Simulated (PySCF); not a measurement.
# C₆H₆N₆Pt (+2): ligand-field states

What do calculations give for the ligand-field states of C₆H₆N₆Pt (+2)?

Computed with PySCF 2.14.0 and routines of our own; the level stands in each step. Atoms count from 0.

### 1 The starting structure

19 atoms, charge 2, states of the metal's open shell are computed; geometry from: model geometry, bond lengths from ionic radii.

### 2 Ligand-field states: state-averaged CASSCF

Job settings and geometry (Å):

```
{"job": {"kind": "lf", "basis": {"metal": "x2c-TZVPall", "ligand": "x2c-SVPall"}, "nevpt": true}, "charge": 2, "metal": "Pt", "open_shell": "d8"}
Pt     0.000000     0.000000     0.000000
N      0.000000     0.000000     2.220000
C      0.000000     0.000000     3.370000
H      0.000000     0.000000     4.450000
N      0.000000     0.000000    -2.220000
C      0.000000     0.000000    -3.370000
H      0.000000     0.000000    -4.450000
N      2.220000     0.000000     0.000000
C      3.370000     0.000000     0.000000
H      4.450000     0.000000     0.000000
N     -2.220000     0.000000     0.000000
C     -3.370000     0.000000     0.000000
H     -4.450000     0.000000     0.000000
N      0.000000     2.220000     0.000000
C      0.000000     3.370000     0.000000
H      0.000000     4.450000     0.000000
N     -0.000000    -2.220000     0.000000
C     -0.000000    -3.370000     0.000000
H     -0.000000    -4.450000     0.000000
```

With the program's defaults for keys left out, this is: state-averaged CASSCF of the metal d shell, SC-NEVPT2 on the averaged canonical orbitals, state-interaction spin-orbit coupling.

Started as:

```
> OMP_NUM_THREADS=1 python lf_run.py task.json out
```

This one command runs all jobs of the session in turn.

The program printed:

```text
basis functions 279, electrons 160, active (8e, 5o)
stage 1: DIIS on the effective Fock matrix, level shift 0.30
cycle   1  E = -18967.6168891520  dE = -1.897e+04  max|g| = 1.731e+00
cycle   2  E = -18969.0696028240  dE = -1.453e+00  max|g| = 6.401e-01
cycle   3  E = -18969.2383894579  dE = -1.688e-01  max|g| = 4.013e-01
cycle   4  E = -18969.5008117900  dE = -2.624e-01  max|g| = 8.566e-02
cycle   5  E = -18969.5469156562  dE = -4.610e-02  max|g| = 4.768e-02
cycle   6  E = -18969.5521597329  dE = -5.244e-03  max|g| = 2.878e-02
cycle   7  E = -18969.5539607569  dE = -1.801e-03  max|g| = 7.123e-03
cycle   8  E = -18969.5544567613  dE = -4.960e-04  max|g| = 2.869e-03
cycle   9  E = -18969.5544967004  dE = -3.994e-05  max|g| = 1.535e-03
cycle  10  E = -18969.5545069625  dE = -1.026e-05  max|g| = 1.254e-03
cycle  11  E = -18969.5545147902  dE = -7.828e-06  max|g| = 7.231e-04
cycle  12  E = -18969.5545166635  dE = -1.873e-06  max|g| = 4.860e-04
cycle  13  E = -18969.5545175349  dE = -8.714e-07  max|g| = 3.012e-04
cycle  14  E = -18969.5545177620  dE = -2.271e-07  max|g| = 2.162e-04
cycle  15  E = -18969.5545178694  dE = -1.074e-07  max|g| = 1.674e-04
cycle  16  E = -18969.5545179371  dE = -6.775e-08  max|g| = 1.218e-04
cycle  17  E = -18969.5545179660  dE = -2.887e-08  max|g| = 9.680e-05
cycle  18  E = -18969.5545179825  dE = -1.649e-08  max|g| = 8.116e-05
cycle  19  E = -18969.5545179927  dE = -1.025e-08  max|g| = 6.444e-05
cycle  20  E = -18969.5545179998  dE = -7.076e-09  max|g| = 5.503e-05
cycle  21  E = -18969.5545180045  dE = -4.657e-09  max|g| = 4.374e-05
cycle  22  E = -18969.5545180077  dE = -3.285e-09  max|g| = 3.422e-05
cycle  23  E = -18969.5545180101  dE = -2.405e-09  max|g| = 2.803e-05
cycle  24  E = -18969.5545180118  dE = -1.692e-09  max|g| = 2.328e-05
cycle  25  E = -18969.5545180130  dE = -1.164e-09  max|g| = 1.951e-05
cycle  26  E = -18969.5545180138  dE = -7.749e-10  max|g| = 1.650e-05
cycle  27  E = -18969.5545180143  dE = -5.311e-10  max|g| = 1.440e-05
cycle  28  E = -18969.5545180147  dE = -3.747e-10  max|g| = 1.322e-05
cycle  29  E = -18969.5545180150  dE = -2.801e-10  max|g| = 1.166e-05
cycle  30  E = -18969.5545180152  dE = -2.146e-10  max|g| = 1.022e-05
cycle  31  E = -18969.5545180153  dE = -1.673e-10  max|g| = 8.537e-06
converged average energy = -18969.5545180153

 mult deg   label        CASSCF/cm-1   NEVPT2/cm-1
   3   1   3A2g                0.0           0.0
   1   2   1Eg             12174.9        9982.3
   1   1   1A1g            22166.5       18780.9
   3   3   3T2g            20484.4       23746.5
   3   3   3T1g            28230.6       30345.0
   1   3   1T2g            32199.5       33691.0
   1   3   1T1g            35598.6       36644.0
   3   3   3T1g            44511.2       49514.2
   1   2   1Eg             54257.1       58933.1
   1   3   1T2g            54432.7       59084.1
   1   1   1A1g            73100.7       73958.6

spin-orbit levels / cm-1
      0.00  x3  3A2g 0.94 3T2g 0.05
   9104.81  x2  1Eg 0.88 3T2g 0.09
  17766.05  x1  1A1g 0.81 3T1g 0.19
  22110.64  x2  3T2g 0.69 3T1g 0.26 1Eg 0.03
  22365.10  x3  3T2g 0.80 3T1g 0.13 1T1g 0.05
  25101.08  x3  3T2g 0.70 3T1g 0.16 1T2g 0.09
  27724.80  x1  3T2g 1.00
  32381.23  x3  3T1g 0.78 3T2g 0.17 1T1g 0.04
  32485.51  x1  3T1g 0.75 1A1g 0.19 3T1g 0.06
  32794.84  x3  3T1g 0.53 3T2g 0.21 1T2g 0.15
  35091.60  x2  3T1g 0.65 3T2g 0.18 1Eg 0.09
  35296.28  x3  1T2g 0.65 3T1g 0.29 3T1g 0.05
  39300.53  x3  1T1g 0.89 3T1g 0.08
  48889.25  x1  3T1g 0.86 1A1g 0.09 3T1g 0.04
  51759.80  x3  3T1g 0.96
  53159.44  x2  3T1g 0.90 1Eg 0.05 3T2g 0.04
  53661.66  x3  3T1g 0.75 1T2g 0.13 1T2g 0.09
  62589.90  x2  1Eg 0.91 3T1g 0.05 3T1g 0.03
  63040.57  x3  1T2g 0.85 3T1g 0.12
  79014.99  x1  1A1g 0.90 3T1g 0.08
```

Wall time 98 s (1 thread of Intel Xeon 6975P-C, shared host); peak memory 0.98 GiB.

Warnings kept with the result: strongly covalent, metal-shell active space is small for this complex.

From this job:

```
             quantity      value
spin-orbit constant ζ  4297 cm⁻¹
```

Powder susceptibility:

```
T (K)  χT (cm³ K/mol)  μ(eff)
    2           1.497    3.46
    5           1.498    3.46
   10           1.498    3.46
   20           1.498    3.46
   30           1.499    3.46
   50           1.500    3.46
   75           1.502    3.46
  100           1.503    3.47
  150           1.506    3.47
  200           1.509    3.47
  250           1.512    3.48
  300           1.515    3.48
```

### 3 Ligand-field states: state-averaged CASSCF (axial bond length × 0.9)

Job settings and geometry (Å):

```
{"job": {"kind": "lf", "basis": {"metal": "x2c-TZVPall", "ligand": "x2c-SVPall"}, "nevpt": true, "reuse": true}, "charge": 2, "metal": "Pt", "open_shell": "d8"}
Pt     0.000000     0.000000     0.000000
N      0.000000     0.000000     1.998000
C      0.000000     0.000000     3.148000
H      0.000000     0.000000     4.228000
N      0.000000     0.000000    -1.998000
C      0.000000     0.000000    -3.148000
H      0.000000     0.000000    -4.228000
N      2.220000     0.000000     0.000000
C      3.370000     0.000000     0.000000
H      4.450000     0.000000     0.000000
N     -2.220000     0.000000     0.000000
C     -3.370000     0.000000     0.000000
H     -4.450000     0.000000     0.000000
N      0.000000     2.220000     0.000000
C      0.000000     3.370000     0.000000
H      0.000000     4.450000     0.000000
N     -0.000000    -2.220000     0.000000
C     -0.000000    -3.370000     0.000000
H     -0.000000    -4.450000     0.000000
```

Method: state-averaged CASSCF of the metal d shell, SC-NEVPT2 on the averaged canonical orbitals, state-interaction spin-orbit coupling.

The program printed:

```text
basis functions 279, electrons 160, active (8e, 5o)
start from the orbitals of the previous structure
stage 1: DIIS on the effective Fock matrix, level shift 0.30
cycle   1  E = -18963.4573540516  dE = -1.896e+04  max|g| = 8.879e+01
cycle   2  E = -18969.3401824301  dE = -5.883e+00  max|g| = 3.864e-01
cycle   3  E = -18969.4761713599  dE = -1.360e-01  max|g| = 1.184e-01
cycle   4  E = -18969.4911073906  dE = -1.494e-02  max|g| = 4.273e-02
cycle   5  E = -18969.4935068406  dE = -2.399e-03  max|g| = 2.869e-02
cycle   6  E = -18969.4941133258  dE = -6.065e-04  max|g| = 1.713e-02
cycle   7  E = -18969.4942887941  dE = -1.755e-04  max|g| = 1.013e-02
cycle   8  E = -18969.4943513461  dE = -6.255e-05  max|g| = 4.720e-03
cycle   9  E = -18969.4943642732  dE = -1.293e-05  max|g| = 1.890e-03
cycle  10  E = -18969.4943667275  dE = -2.454e-06  max|g| = 6.006e-04
cycle  11  E = -18969.4943670882  dE = -3.606e-07  max|g| = 1.497e-04
cycle  12  E = -18969.4943671407  dE = -5.254e-08  max|g| = 7.763e-05
cycle  13  E = -18969.4943671504  dE = -9.706e-09  max|g| = 4.366e-05
cycle  14  E = -18969.4943671532  dE = -2.750e-09  max|g| = 2.284e-05
cycle  15  E = -18969.4943671539  dE = -7.567e-10  max|g| = 1.270e-05
cycle  16  E = -18969.4943671542  dE = -2.801e-10  max|g| = 8.085e-06
converged average energy = -18969.4943671542

 mult deg   label        CASSCF/cm-1   NEVPT2/cm-1
   3   1   3B1g                0.0           0.0
   1   1   1A1g             4551.5        2152.2
   1   1   1B1g            13715.4       10983.3
   3   1   3B2g            20402.2       23943.8
   1   1   1A1g            27434.3       24052.4
   3   2   3Eg             25906.0       28782.0
   1   2   1Eg             33477.9       35051.8
   1   1   1B2g            33733.6       35082.2
   3   2   3Eg             33848.0       36393.1
   3   1   3A2g            36888.2       39192.7
   1   2   1Eg             43074.4       44572.9
   1   1   1A2g            43984.0       45350.1
   3   2   3Eg             53585.9       59586.2
   3   1   3A2g            55183.7       60684.8
   1   1   1A1g            63275.9       68559.1
   1   2   1Eg             63764.6       68983.4
   1   1   1B1g            64517.8       69606.5
   1   1   1B2g            64564.5       69648.9
   1   1   1A1g            81744.9       83100.9

spin-orbit levels / cm-1
      0.00  x2  3B1g 0.95
     79.21  x1  3B1g 0.96
   2071.93  x1  1A1g 0.95 3Eg 0.05
  10256.54  x1  1B1g 0.90 3B2g 0.07 3Eg 0.03
  23061.47  x1  1A1g 0.85 3Eg 0.07 3A2g 0.07
  23353.87  x1  3B2g 0.61 3Eg 0.30 3Eg 0.05
  23690.34  x2  3B2g 0.74 3Eg 0.17 1Eg 0.06
  27798.81  x1  3Eg 0.84 1B2g 0.11
  29915.85  x1  3Eg 0.65 3Eg 0.17 3A2g 0.14
  30474.17  x1  3Eg 0.72 3Eg 0.24
  30497.03  x2  3Eg 0.71 3B2g 0.15 3A2g 0.06
  30833.36  x1  3Eg 0.68 3B2g 0.29
  35200.69  x1  3Eg 0.68 3Eg 0.27 1A2g 0.04
  35659.84  x2  1Eg 0.51 3Eg 0.32 3B2g 0.07
  36040.50  x1  3Eg 0.66 3Eg 0.22 1A1g 0.03
  36918.19  x1  1B2g 0.82 3Eg 0.10 3Eg 0.05
  38385.63  x2  3Eg 0.39 1Eg 0.39 3A2g 0.14
  40549.50  x1  3Eg 0.94
  41030.50  x1  3Eg 0.87 1B1g 0.05 3Eg 0.03
  41173.94  x2  3A2g 0.63 3Eg 0.25 1Eg 0.05
  42392.85  x1  3A2g 0.71 1A1g 0.11 3Eg 0.06
  46209.73  x2  1Eg 0.82 3A2g 0.12 3Eg 0.03
  47626.27  x1  1A2g 0.91 3Eg 0.07
  58384.95  x1  3Eg 0.62 3A2g 0.27 1A1g 0.08
  61353.90  x1  3Eg 0.96
  61497.97  x2  3Eg 0.58 3A2g 0.39
  62785.40  x1  3Eg 0.82 1B2g 0.11 1B2g 0.04
  62812.84  x1  3Eg 0.91 1B1g 0.06
  63841.74  x1  3A2g 0.65 3Eg 0.26 1A1g 0.06
  63896.77  x2  3A2g 0.50 3Eg 0.28 1Eg 0.14
```

Wall time 59 s (1 thread of Intel Xeon 6975P-C, shared host); peak memory 0.97 GiB.

Warnings kept with the result: strongly covalent, metal-shell active space is small for this complex.

In short:

```
             quantity      value
spin-orbit constant ζ  4214 cm⁻¹
```

Powder susceptibility:

```
T (K)  χT (cm³ K/mol)  μ(eff)
    2           0.780    2.50
   20           0.991    2.81
  100           1.348    3.28
  300           1.411    3.36
```

### 4 Ligand-field states: state-averaged CASSCF (axial bond length × 0.95)

Settings changed since step 3:

```diff
@@ -2,8 +2,8 @@
 Pt     0.000000     0.000000     0.000000
-N      0.000000     0.000000     1.998000
-C      0.000000     0.000000     3.148000
-H      0.000000     0.000000     4.228000
-N      0.000000     0.000000    -1.998000
-C      0.000000     0.000000    -3.148000
-H      0.000000     0.000000    -4.228000
+N      0.000000     0.000000     2.109000
+C      0.000000     0.000000     3.259000
+H      0.000000     0.000000     4.339000
+N      0.000000     0.000000    -2.109000
+C      0.000000     0.000000    -3.259000
+H      0.000000     0.000000    -4.339000
 N      2.220000     0.000000     0.000000
```

Method: state-averaged CASSCF of the metal d shell, SC-NEVPT2 on the averaged canonical orbitals, state-interaction spin-orbit coupling.

The program printed:

```text
basis functions 279, electrons 160, active (8e, 5o)
start from the orbitals of the previous structure
stage 1: DIIS on the effective Fock matrix, level shift 0.30
cycle   1  E = -18967.0901075445  dE = -1.897e+04  max|g| = 5.393e+01
cycle   2  E = -18969.4740526808  dE = -2.384e+00  max|g| = 3.467e-01
cycle   3  E = -18969.5241512606  dE = -5.010e-02  max|g| = 7.021e-02
cycle   4  E = -18969.5287318930  dE = -4.581e-03  max|g| = 2.844e-02
cycle   5  E = -18969.5298681185  dE = -1.136e-03  max|g| = 2.210e-02
cycle   6  E = -18969.5302093134  dE = -3.412e-04  max|g| = 1.390e-02
cycle   7  E = -18969.5303193851  dE = -1.101e-04  max|g| = 7.964e-03
cycle   8  E = -18969.5303628376  dE = -4.345e-05  max|g| = 3.220e-03
cycle   9  E = -18969.5303706604  dE = -7.823e-06  max|g| = 1.192e-03
cycle  10  E = -18969.5303719479  dE = -1.288e-06  max|g| = 3.752e-04
cycle  11  E = -18969.5303721426  dE = -1.947e-07  max|g| = 1.500e-04
cycle  12  E = -18969.5303721729  dE = -3.031e-08  max|g| = 5.424e-05
cycle  13  E = -18969.5303721825  dE = -9.575e-09  max|g| = 3.040e-05
cycle  14  E = -18969.5303721841  dE = -1.666e-09  max|g| = 1.836e-05
cycle  15  E = -18969.5303721846  dE = -4.475e-10  max|g| = 9.919e-06
converged average energy = -18969.5303721846

 mult deg   label        CASSCF/cm-1   NEVPT2/cm-1
   3   1   3B1g                0.0           0.0
   1   1   1A1g             9467.9        7104.5
   1   1   1B1g            12922.2       10485.4
   1   1   1A1g            23879.6       20540.7
   3   1   3B2g            20442.4       23813.2
   3   2   3Eg             23621.7       26919.9
   3   2   3Eg             30323.0       32533.7
   1   1   1B2g            32951.7       34349.2
   3   1   3A2g            32429.8       34745.9
   1   2   1Eg             33499.2       35045.9
   1   2   1Eg             38420.2       39808.2
   1   1   1A2g            39683.0       40977.1
   3   2   3Eg             48789.7       54402.1
   3   1   3A2g            49478.4       54852.7
   1   1   1A1g            58586.9       63646.9
   1   2   1Eg             58889.9       63917.9
   1   1   1B1g            59045.6       64073.9
   1   1   1B2g            59140.2       64156.8
   1   1   1A1g            77185.2       78423.2

spin-orbit levels / cm-1
      0.00  x2  3B1g 0.94
     46.07  x1  3B1g 0.95 3Eg 0.04
   6659.85  x1  1A1g 0.92 3Eg 0.06
   9683.33  x1  1B1g 0.89 3B2g 0.06 3Eg 0.04
  19591.55  x1  1A1g 0.84 3Eg 0.09 3A2g 0.06
  22819.82  x1  3B2g 0.56 3Eg 0.25 3Eg 0.14
  23296.44  x2  3B2g 0.67 3Eg 0.20 3Eg 0.05
  26130.39  x1  3Eg 0.63 3A2g 0.17 3Eg 0.16
  26514.27  x1  3Eg 0.68 3Eg 0.26 1A2g 0.04
  26765.18  x1  3Eg 0.76 1B2g 0.11 3Eg 0.10
  28037.42  x2  3Eg 0.60 3B2g 0.15 3A2g 0.10
  29674.40  x1  3Eg 0.68 3B2g 0.31
  33573.59  x1  3Eg 0.66 3Eg 0.31
  33822.12  x2  3Eg 0.60 1Eg 0.17 3B2g 0.13
  34309.34  x1  3Eg 0.69 3Eg 0.13 1A1g 0.08
  35494.17  x1  1B2g 0.50 3Eg 0.20 3Eg 0.17
  36717.81  x2  3A2g 0.71 3Eg 0.13 3Eg 0.07
  36777.30  x1  3Eg 0.68 1B2g 0.32
  37293.47  x2  1Eg 0.69 3Eg 0.23 3A2g 0.03
  37352.96  x1  3Eg 0.76 1B1g 0.07 3B2g 0.05
  38287.47  x1  3A2g 0.69 3Eg 0.13 1A1g 0.08
  41907.54  x2  1Eg 0.83 3A2g 0.12
  43388.59  x1  1A2g 0.91 3Eg 0.07
  53435.42  x1  3Eg 0.59 3A2g 0.29 1A1g 0.09
  56389.22  x1  3Eg 0.96
  56434.31  x2  3Eg 0.51 3A2g 0.46
  57841.21  x1  3Eg 0.91 1B1g 0.05
  58006.57  x1  3Eg 0.79 1B2g 0.12 1B2g 0.06
  58297.18  x1  3A2g 0.62 3Eg 0.29 1A1g 0.05
  58552.84  x2  3A2g 0.42 3Eg 0.35 1Eg 0.13
```

It took 56 s on 1 thread of Intel Xeon 6975P-C, shared host; peak memory 0.98 GiB.

Warnings kept with the result: strongly covalent, metal-shell active space is small for this complex.

Key values:

```
             quantity      value
spin-orbit constant ζ  4267 cm⁻¹
```

Powder susceptibility:

```
T (K)  χT (cm³ K/mol)  μ(eff)
    2           0.797    2.52
   20           1.145    3.03
  100           1.427    3.38
  300           1.459    3.42
```

### 5 Ligand-field states: state-averaged CASSCF (axial bond length × 1.05)

Settings changed since step 4:

```diff
@@ -2,8 +2,8 @@
 Pt     0.000000     0.000000     0.000000
-N      0.000000     0.000000     2.109000
-C      0.000000     0.000000     3.259000
-H      0.000000     0.000000     4.339000
-N      0.000000     0.000000    -2.109000
-C      0.000000     0.000000    -3.259000
-H      0.000000     0.000000    -4.339000
+N      0.000000     0.000000     2.331000
+C      0.000000     0.000000     3.481000
+H      0.000000     0.000000     4.561000
+N      0.000000     0.000000    -2.331000
+C      0.000000     0.000000    -3.481000
+H      0.000000     0.000000    -4.561000
 N      2.220000     0.000000     0.000000
```

With the program's defaults for keys left out, this is: state-averaged CASSCF of the metal d shell, SC-NEVPT2 on the averaged canonical orbitals, state-interaction spin-orbit coupling.

The program printed:

```text
basis functions 279, electrons 160, active (8e, 5o)
start from the orbitals of the previous structure
stage 1: DIIS on the effective Fock matrix, level shift 0.30
cycle   1  E = -18966.4922440790  dE = -1.897e+04  max|g| = 4.222e+01
cycle   2  E = -18969.4598215625  dE = -2.968e+00  max|g| = 3.934e-01
cycle   3  E = -18969.5550594728  dE = -9.524e-02  max|g| = 7.166e-02
cycle   4  E = -18969.5661277084  dE = -1.107e-02  max|g| = 4.709e-02
cycle   5  E = -18969.5689278009  dE = -2.800e-03  max|g| = 3.421e-02
cycle   6  E = -18969.5698572572  dE = -9.295e-04  max|g| = 2.029e-02
cycle   7  E = -18969.5701506836  dE = -2.934e-04  max|g| = 1.127e-02
cycle   8  E = -18969.5702524264  dE = -1.017e-04  max|g| = 4.343e-03
cycle   9  E = -18969.5702697099  dE = -1.728e-05  max|g| = 1.545e-03
cycle  10  E = -18969.5702724154  dE = -2.706e-06  max|g| = 7.246e-04
cycle  11  E = -18969.5702728203  dE = -4.049e-07  max|g| = 3.145e-04
cycle  12  E = -18969.5702729297  dE = -1.094e-07  max|g| = 1.338e-04
cycle  13  E = -18969.5702729472  dE = -1.745e-08  max|g| = 5.064e-05
cycle  14  E = -18969.5702729508  dE = -3.660e-09  max|g| = 1.983e-05
cycle  15  E = -18969.5702729516  dE = -7.749e-10  max|g| = 7.951e-06
converged average energy = -18969.5702729516

 mult deg   label        CASSCF/cm-1   NEVPT2/cm-1
   3   1   3B1g                0.0           0.0
   1   1   1A1g            11393.3        8771.4
   1   1   1B1g            11536.7        9534.9
   3   2   3Eg             17185.7       20033.6
   1   1   1A1g            23584.2       20800.8
   3   1   3B2g            20528.1       23717.6
   3   1   3A2g            24501.5       26266.2
   3   2   3Eg             27052.6       29362.4
   1   2   1Eg             28956.2       29960.4
   1   1   1A2g            31939.6       32618.8
   1   1   1B2g            31533.8       33129.5
   1   2   1Eg             35391.4       36415.1
   3   1   3A2g            40398.4       44927.1
   3   2   3Eg             40952.2       45222.2
   1   1   1B1g            50299.3       54486.9
   1   1   1A1g            50490.8       54704.1
   1   1   1B2g            50587.5       54729.4
   1   2   1Eg             50598.2       54786.9
   1   1   1A1g            69683.4       70031.4

spin-orbit levels / cm-1
      0.00  x1  3B1g 0.92 3Eg 0.06
     53.00  x2  3B1g 0.93 3Eg 0.03
   7888.66  x1  1A1g 0.85 3Eg 0.10 3A2g 0.04
   8610.24  x1  1B1g 0.86 3Eg 0.06 3B2g 0.05
  17954.01  x1  3Eg 0.59 3A2g 0.23 1A1g 0.13
  18419.03  x1  3Eg 0.87 3Eg 0.07 1A2g 0.05
  19460.27  x1  1A1g 0.58 3Eg 0.27 3Eg 0.13
  19897.43  x2  3Eg 0.67 3A2g 0.15 3B2g 0.07
  21381.36  x1  3Eg 0.33 3B2g 0.31 3Eg 0.30
  23056.86  x1  3Eg 0.75 3Eg 0.12 1B2g 0.06
  23751.20  x2  3B2g 0.63 3Eg 0.17 3Eg 0.06
  25501.51  x1  3Eg 0.56 3B2g 0.41
  28679.03  x2  3A2g 0.64 3Eg 0.21 1Eg 0.06
  29715.91  x1  3A2g 0.55 1A1g 0.15 3Eg 0.11
  30878.50  x1  3Eg 0.56 1B2g 0.16 3Eg 0.15
  31567.33  x2  1Eg 0.62 3A2g 0.08 3B2g 0.08
  31572.81  x1  3Eg 0.75 1A2g 0.12 3Eg 0.11
  32571.67  x2  3Eg 0.62 3B2g 0.15 3A2g 0.11
  34098.80  x1  3Eg 0.52 1A1g 0.13 3A2g 0.12
  34117.98  x1  3Eg 0.58 3B2g 0.19 1B1g 0.09
  34337.14  x1  1B2g 0.61 3Eg 0.31 3Eg 0.08
  35801.94  x1  1A2g 0.81 3Eg 0.17
  38949.58  x2  1Eg 0.86 3Eg 0.08 3A2g 0.03
  45148.87  x1  3Eg 0.59 3A2g 0.25 1A1g 0.10
  47832.73  x1  3Eg 0.96
  47869.78  x2  3Eg 0.52 3A2g 0.43 1Eg 0.03
  48762.29  x1  3A2g 0.61 3Eg 0.29 1A1g 0.04
  49109.30  x1  3Eg 0.90 1B1g 0.04 3B2g 0.03
  49529.73  x2  3A2g 0.38 3Eg 0.33 1Eg 0.13
  50128.74  x1  3Eg 0.69 1B2g 0.14 1B2g 0.14
```

Wall time 52 s (1 thread of Intel Xeon 6975P-C, shared host); peak memory 0.98 GiB.

Warnings kept with the result: strongly covalent, metal-shell active space is small for this complex.

In short:

```
             quantity      value
spin-orbit constant ζ  4312 cm⁻¹
```

Powder susceptibility:

```
T (K)  χT (cm³ K/mol)  μ(eff)
    2           0.084    0.82
   20           0.817    2.56
  100           1.520    3.49
  300           1.576    3.55
```

[end of part 1 of 2]
